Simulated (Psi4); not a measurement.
# wB97M-V/cc-pVTZ run of CuSH (SMILES [SH][Cu])

What is the vertical singlet–triplet gap of CuSH at wB97M-V/cc-pVTZ? 

The results are computed with Psi4 1.11.

1 further run of the same task is left out (set aside as unsound or not needed).

## 1. Starting point

CuSH has 3 atoms, charge 0, and is taken as a singlet. As SMILES, `[SH][Cu]`. The coordinates come from a PBE0-D4/def2-TZVP relaxation.

Bond lengths: S1–Cu2 2.117 Å, S1–H3 1.346 Å. Angles: Cu2–S1–H3 93.6°.

## 2. A single-point energy at wB97M-V/cc-pVTZ

cuhs_ase.py

```python
import numpy as np
from ase.calculators.psi4 import Psi4
from ase import Atoms

atoms = Atoms(['S', 'Cu', 'H'], positions=[
    [-0.511900, 0.570500, -0.230300],
    [1.309500, 0.076500, 0.729600],
    [-0.808400, -0.711800, -0.512600],
])
calc = Psi4(atoms=atoms, method='wb97m-v', basis='cc-pVTZ', memory='1600MB', num_threads=1, charge=0, multiplicity=1, label='calc')
calc.psi4.set_options({'puream': True, 'e_convergence': 1e-09, 'd_convergence': 1e-08, 'scf_type': 'pk', 'dft_radial_points': 99, 'dft_spherical_points': 590})
atoms.calc = calc

print(f'energy: {atoms.get_potential_energy():.6f} eV')
```

Run with:

```
$ python cuhs_ase.py
```

calc.dat:

```text
[...]
  Running in c1 symmetry.
[...]
  Nuclear repulsion =  128.208874366205379
[...]
  Multiplicity = 1
[...]
  Nalpha       = 23
  Nbeta        = 23
[...]
    Number of basis functions: 116
[...]
   @RKS iter   1: -2035.87425371555537    5.71287e-01   4.01712e-02 DIIS/ADIIS
[...]
   @RKS iter  16: -2039.27929323373905   -7.95808e-12   6.82746e-09 DIIS
[...]
    Orbital Energies [Eh]
    ---------------------
    Doubly Occupied:
       1A   -323.551441     2A    -89.163719     3A    -39.065549
       4A    -34.165506     5A    -34.165170     6A    -34.164729
       7A     -8.078181     8A     -5.987694     9A     -5.984980
      10A     -5.981301    11A     -4.470275    12A     -2.938219
      13A     -2.932638    14A     -2.930972    15A     -0.794244
      16A     -0.477470    17A     -0.423899    18A     -0.418637
      19A     -0.402578    20A     -0.402577    21A     -0.395989
      22A     -0.343201    23A     -0.310485
[...]
  @RKS Final Energy: -2039.27929323373905
   => Energetics <=
    Nuclear Repulsion Energy =            128.2088743662053787
    One-Electron Energy =               -3094.3810554746796697
    Two-Electron Energy =                1000.0798826354488256
    DFT Exchange-Correlation Energy =     -73.3797267078063129
    Empirical Dispersion Energy =           0.0000000000000000
    VV10 Nonlocal Energy =                  0.1927319470931632
    Total Energy =                      -2039.2792932337388265
[...]
 Multipole Moments:
 ------------------------------------------------------------------------------------
     Multipole            Electronic (a.u.)      Nuclear  (a.u.)        Total (a.u.)
 ------------------------------------------------------------------------------------
 L = 1.  Multiply by 2.5417464519 to convert [e a0] to [Debye]
 Dipole X            :          5.8110180           -4.3586093            1.4524087
 Dipole Y            :         -0.4730159           -0.1482591           -0.6212749
 Dipole Z            :          3.1645008           -2.4200921            0.7444087
 Magnitude           :                                                    1.7463155
[...]
```

Standard output:

```text
energy: -55491.616060 eV
```

Wall time 3.6 min (1 thread of Intel Xeon 6975P-C (Granite Rapids), shared host); peak memory 1.9 GiB.

## 3. The triplet, same level

job.json

```json
{
  "schema_name": "qcschema_input",
  "schema_version": 1,
  "molecule": {
    "schema_name": "qcschema_molecule",
    "schema_version": 2,
    "symbols": ["S", "Cu", "H"],
    "geometry": [-0.9673508, 1.07808875, -0.43520393, 2.47459636, 0.14456405, 1.37874418, -1.5276546, -1.34510706, -0.96867361],
    "molecular_charge": 0,
    "molecular_multiplicity": 3,
    "fix_symmetry": "c1"
  },
  "driver": "energy",
  "model": {
    "method": "wb97m-v",
    "basis": "cc-pVTZ"
  },
  "keywords": {
    "reference": "uks",
    "puream": true,
    "e_convergence": 1e-09,
    "d_convergence": 1e-08,
    "scf_type": "pk",
    "dft_radial_points": 99,
    "dft_spherical_points": 590,
    "maxiter": 200
  }
}
```

Run with:

```
$ psi4 --qcschema job.json -n 1 --memory 1600MB
```

stdout:

```text
[...]
  Running in c1 symmetry.
[...]
  Nuclear repulsion =  128.208874503605273
[...]
  Multiplicity = 3
[...]
  Nalpha       = 24
  Nbeta        = 22
[...]
    Number of basis functions: 116
[...]
   @UKS iter   1: -2035.46076907108409    9.84770e-01   4.08748e-02 DIIS/ADIIS
[...]
   @UKS iter  22: -2039.19285163619884   -2.61480e-11   9.01029e-09 DIIS
[...]
   @S^2 Observed:                2.010908974E+00
[...]
    Orbital Energies [Eh]
    ---------------------
    Alpha Occupied:
       1A   -323.625486     2A    -89.241811     3A    -39.158668
       4A    -34.262130     5A    -34.262111     6A    -34.241923
       7A     -8.156011     8A     -6.067416     9A     -6.063805
      10A     -6.059769    11A     -4.561229    12A     -3.035748
      13A     -3.034791    14A     -2.998876    15A     -0.873330
      16A     -0.546978    17A     -0.518202    18A     -0.507134
      19A     -0.475159    20A     -0.474307    21A     -0.464133
      22A     -0.414831    23A     -0.400188    24A     -0.245336
    Alpha Virtual:
      25A      0.039984    26A      0.046031    27A      0.058545
[...]
  @UKS Final Energy: -2039.19285163619884
   => Energetics <=
    Nuclear Repulsion Energy =            128.2088745036052728
    One-Electron Energy =               -3091.1162536537271990
    Two-Electron Energy =                 996.7931782072483884
    DFT Exchange-Correlation Energy =     -73.2711511589775881
    Empirical Dispersion Energy =           0.0000000000000000
    VV10 Nonlocal Energy =                  0.1925004656522771
    Total Energy =                      -2039.1928516361988386
[...]
 Multipole Moments:
 ------------------------------------------------------------------------------------
     Multipole            Electronic (a.u.)      Nuclear  (a.u.)        Total (a.u.)
 ------------------------------------------------------------------------------------
 L = 1.  Multiply by 2.5417464519 to convert [e a0] to [Debye]
 Dipole X            :          4.4200330           -4.9853963           -0.5653633
 Dipole Y            :         -0.0097450           -0.1487443           -0.1584893
 Dipole Z            :         -0.0000000           -0.0000000           -0.0000000
 Magnitude           :                                                    0.5871580
[...]
```

The result, in JSON:

```text
{
 "driver": "energy",
 "model": {
  "method": "wb97m-v",
  "basis": "cc-pVTZ"
 },
 "success": true,
 "return_result": -2039.1928516361988,
 "properties": {
  "calcinfo_nbasis": 116,
  "calcinfo_nmo": 116,
  "calcinfo_nalpha": 24,
  "calcinfo_nbeta": 22,
  "calcinfo_natom": 3,
  "nuclear_repulsion_energy": 128.20887450360527,
  "return_energy": -2039.1928516361988,
  "scf_one_electron_energy": -3091.116253653727,
  "scf_two_electron_energy": 996.7931782072484,
  "scf_vv10_energy": 0.19250046565227708,
  "scf_xc_energy": -73.27115115897759,
  "scf_dipole_moment": [-0.5653633177170967, -0.15848926517612608, -3.5573982521497332e-09],
  "scf_total_energy": -2039.1928516361988,
  "scf_iterations": 22
 }
}
```

Wall time 4.3 min (1 thread of Intel Xeon 6975P-C (Granite Rapids), shared host); peak memory 1.9 GiB.

## 4. Outcome

At wB97M-V/cc-pVTZ:

```
                                        quantity           value
                           singlet: total energy  -2039.27929 Eh
                          singlet: dipole moment          4.44 D
                            singlet: HOMO energy        -8.45 eV
                            singlet: LUMO energy        -1.02 eV
                          singlet: HOMO–LUMO gap         7.43 eV
                           triplet: total energy  -2039.19285 Eh
                          triplet: dipole moment          1.49 D
     triplet: HOMO energy (highest over α and β)        -6.68 eV
      triplet: LUMO energy (lowest over α and β)        -2.92 eV
                                   triplet: ⟨S²⟩           2.011
vertical energy of the triplet above the singlet        2.352 eV
```

**Reading.** At this shape the triplet lies 2.35 eV (227 kJ/mol) above the singlet.
